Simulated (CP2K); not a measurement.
# GFN2-xTB run of CH7AsN2 (SMILES C[As](N)N)

Aim: the energy change on altering one bond length of CH7AsN2 at GFN2-xTB, from 2 runs. 

The results are computed with CP2K 2026.2.

4 further runs of the same task are left out: 3 that didn't finish, 1 set aside as unsound or not needed.

**1. The molecule**

The species is CH7AsN2 (11 atoms), meant as a singlet with charge 0. SMILES: `C[As](N)N`. The shape comes from a force field and isn't a relaxed structure. This is one conformer, not always the lowest.

Bond lengths: C1–As2 1.913 Å, As2–N3 1.902 Å, As2–N4 1.891 Å, C1–H5 1.162 Å, C1–H6 1.140 Å, C1–H7 1.090 Å, N3–H8 1.090 Å, N3–H9 0.992 Å, N4–H10 1.024 Å, N4–H11 1.127 Å. Some angles: C1–As2–N3 92.0°, C1–As2–N4 96.0°, N3–As2–N4 94.0°, As2–C1–H5 110.7°, As2–C1–H6 112.3°, As2–C1–H7 114.1°, As2–N3–H8 104.3°, As2–N3–H9 112.1°, As2–N4–H10 107.2°, As2–N4–H11 105.5°.

**2. The energy at GFN2-xTB**

The input, job.inp:

```
&GLOBAL
    PROJECT_NAME job
    RUN_TYPE ENERGY
    PRINT_LEVEL MEDIUM
&END GLOBAL
&FORCE_EVAL
    METHOD Quickstep
    &DFT
        # Quickstep
        &QS
            METHOD XTB
            EPS_DEFAULT 1.0E-10
            &XTB
                GFN_TYPE TBLITE
                &TBLITE
                    METHOD GFN2
                &END TBLITE
                CHECK_ATOMIC_CHARGES F
            &END XTB
        &END QS
        &POISSON
            PERIODIC NONE
            POISSON_SOLVER ANALYTIC
        &END POISSON
        # SCF settings
        &SCF
            SCF_GUESS ATOMIC
            EPS_SCF 1.0E-06
            MAX_SCF 150
            ADDED_MOS 8
            &DIAGONALIZATION
                ALGORITHM STANDARD
            &END DIAGONALIZATION
            &MIXING
                METHOD DIRECT_P_MIXING
                ALPHA 0.4
            &END MIXING
            &SMEAR ON
                METHOD FERMI_DIRAC
                ELECTRONIC_TEMPERATURE [K] 300
            &END SMEAR
        &END SCF
        # extra output
        &PRINT
            &MOMENTS
                PERIODIC F
                REFERENCE COM
                MAX_MOMENT 1
            &END MOMENTS
            &MO ON
                ENERGIES T
                OCCUPATION_NUMBERS T
                NDIGITS 6
                &EACH
                    QS_SCF 0
                &END EACH
                ADD_LAST NUMERIC
            &END MO
            &HIRSHFELD OFF
            &END HIRSHFELD
        &END PRINT
    &END DFT
    # atoms, cell and kinds
    &SUBSYS
        # box in angstrom
        &CELL
            ABC 19 19.3 19.6
            PERIODIC NONE
        &END CELL
        &COORD
            UNIT bohr
            C     -1.4191843     2.1661931     0.2732544
            As     1.9681498     0.9023442     0.2324363
            N      1.2018658    -1.5941730     2.7028753
            N      1.5040330    -1.3229973    -2.5256190
            H     -1.7801220     3.4701041    -1.4560340
            H     -1.8060113     3.4103887     1.9895037
            H     -2.8646358     0.6999546     0.2040904
            H      2.8372348    -2.8464945     2.6826552
            H     -0.3439302    -2.5636025     2.2720177
            H      1.2428729    -0.2318694    -4.1022175
            H     -0.4164956    -2.1977515    -2.2342232
        &END COORD
        &TOPOLOGY
            &CENTER_COORDINATES
            &END CENTER_COORDINATES
        &END TOPOLOGY
    &END SUBSYS
&END FORCE_EVAL
```

Started as:

```sh
$ OMP_NUM_THREADS=1 cp2k.psmp job.inp > job.out
```

The program printed:

```text
CP2K| version string:                                       CP2K version 2026.2
[...]
 GLOBAL| Method name                                                        CP2K
[...]
 GLOBAL| Run type                                                         ENERGY
[...]
                             - Atoms:                                         11
[...]
                             - Spherical basis functions:                     28
[...]
 Number of electrons:                                                         26
[...]
  *** SCF run converged in    14 steps ***
[...]
  Fermi energy:                                                -0.18159963548130
[...]
 TB_DIPOLE| Moment [Debye]         -0.68367179       0.06456185      -0.40816277
 TB_DIPOLE| Derivative [a.u.]       0.00000000       0.00000000       0.00000000
[...]
 ENERGY| Total FORCE_EVAL ( QS ) energy [hartree]            -13.885047426144199
[...]
```

Run time: 0.28 s. Hardware: 1 thread of Arm Neoverse V1, shared host.

**3. The distorted shape at the same level**

The input, job.inp:

```
&GLOBAL
 PROJECT_NAME job
 RUN_TYPE ENERGY
 PRINT_LEVEL MEDIUM
&END GLOBAL

&FORCE_EVAL
 METHOD QUICKSTEP
 &DFT
  &QS
   METHOD XTB
   EPS_DEFAULT 1.0E-10
   &XTB
    GFN_TYPE TBLITE
    &TBLITE
     METHOD GFN2
    &END TBLITE
    CHECK_ATOMIC_CHARGES F
   &END XTB
  &END QS
  &POISSON
   PERIODIC NONE
   POISSON_SOLVER ANALYTIC
  &END POISSON
  &SCF
   SCF_GUESS ATOMIC
   EPS_SCF 1.0E-06
   MAX_SCF 150
   ADDED_MOS 8
   &DIAGONALIZATION
    ALGORITHM STANDARD
   &END DIAGONALIZATION
   &MIXING
    METHOD DIRECT_P_MIXING
    ALPHA 0.4
   &END MIXING
   &SMEAR ON
    METHOD FERMI_DIRAC
    ELECTRONIC_TEMPERATURE [K] 300
   &END SMEAR
  &END SCF
  &PRINT
   &MOMENTS
    PERIODIC F
    REFERENCE COM
    MAX_MOMENT 1
   &END MOMENTS
   &MO ON
    ENERGIES T
    OCCUPATION_NUMBERS T
    NDIGITS 6
    &EACH
     QS_SCF 0
    &END EACH
    ADD_LAST NUMERIC
   &END MO
   &HIRSHFELD OFF
   &END HIRSHFELD
  &END PRINT
 &END DFT
 # structure
 &SUBSYS
  &CELL
   ABC 19 19.3 19.6
   PERIODIC NONE
  &END CELL
  &COORD
   UNIT bohr
   C     -1.0351145     2.3411269     0.2149809
   As     2.3522196     1.0772781     0.1741628
   N      1.5859356    -1.4192391     2.6446018
   N      1.8881028    -1.1480634    -2.5838925
   H     -1.3960522     3.6450379    -1.5143075
   H     -1.4219414     3.5853226     1.9312302
   H     -2.4805660     0.8748884     0.1458169
   H      3.2213046    -2.6715606     2.6243817
   H      0.0401397    -2.3886686     2.2137442
   H      1.6269427    -0.0569356    -4.1604910
   H     -0.4164956    -2.1977515    -2.2342232
  &END COORD
  &TOPOLOGY
   &CENTER_COORDINATES
   &END CENTER_COORDINATES
  &END TOPOLOGY
 &END SUBSYS
&END FORCE_EVAL
```

Started as:

```sh
$ OMP_NUM_THREADS=1 cp2k.psmp -i job.inp > job.out 2>&1
```

The program printed:

```text
CP2K| version string:                                       CP2K version 2026.2
[...]
 GLOBAL| Method name                                                        CP2K
[...]
 GLOBAL| Run type                                                         ENERGY
[...]
                             - Atoms:                                         11
[...]
                             - Spherical basis functions:                     28
[...]
 Number of electrons:                                                         26
[...]
  *** SCF run converged in    14 steps ***
[...]
  Fermi energy:                                                -0.21291487586422
[...]
 TB_DIPOLE| Moment [Debye]         -0.68272157       0.04402801      -0.45552514
 TB_DIPOLE| Derivative [a.u.]       0.00000000       0.00000000       0.00000000
[...]
 ENERGY| Total FORCE_EVAL ( QS ) energy [hartree]            -13.854592755729122
[...]
```

It took 0.28 s on 1 thread of Arm Neoverse V1, shared host.

**4. Outcome**

At GFN2-xTB:

```
                                                          quantity         value
                                         first shape: total energy  -13.88505 Eh
            first shape: dipole moment (from atomic charges alone)        0.80 D
                                          first shape: HOMO energy     -10.32 eV
                                          first shape: LUMO energy      -4.05 eV
                                        first shape: HOMO–LUMO gap       6.27 eV
                                     distorted shape: total energy  -13.85459 Eh
        distorted shape: dipole moment (from atomic charges alone)        0.82 D
                                      distorted shape: HOMO energy     -10.31 eV
                                      distorted shape: LUMO energy      -4.90 eV
                                    distorted shape: HOMO–LUMO gap       5.41 eV
energy change with the N4–H11 bond stretched from 1.127 to 1.353 Å      0.829 eV
```

With the N4–H11 bond stretched from 1.127 to 1.353 Å the energy rises by 0.83 eV (80.0 kJ/mol). The first shape isn't relaxed at this level, so the change isn't measured from a minimum. The dipole (first shape) comes from point charges on the atoms alone, without atomic dipoles, so it is partial. The dipole (distorted shape) comes from point charges on the atoms alone, without atomic dipoles, so it is partial.
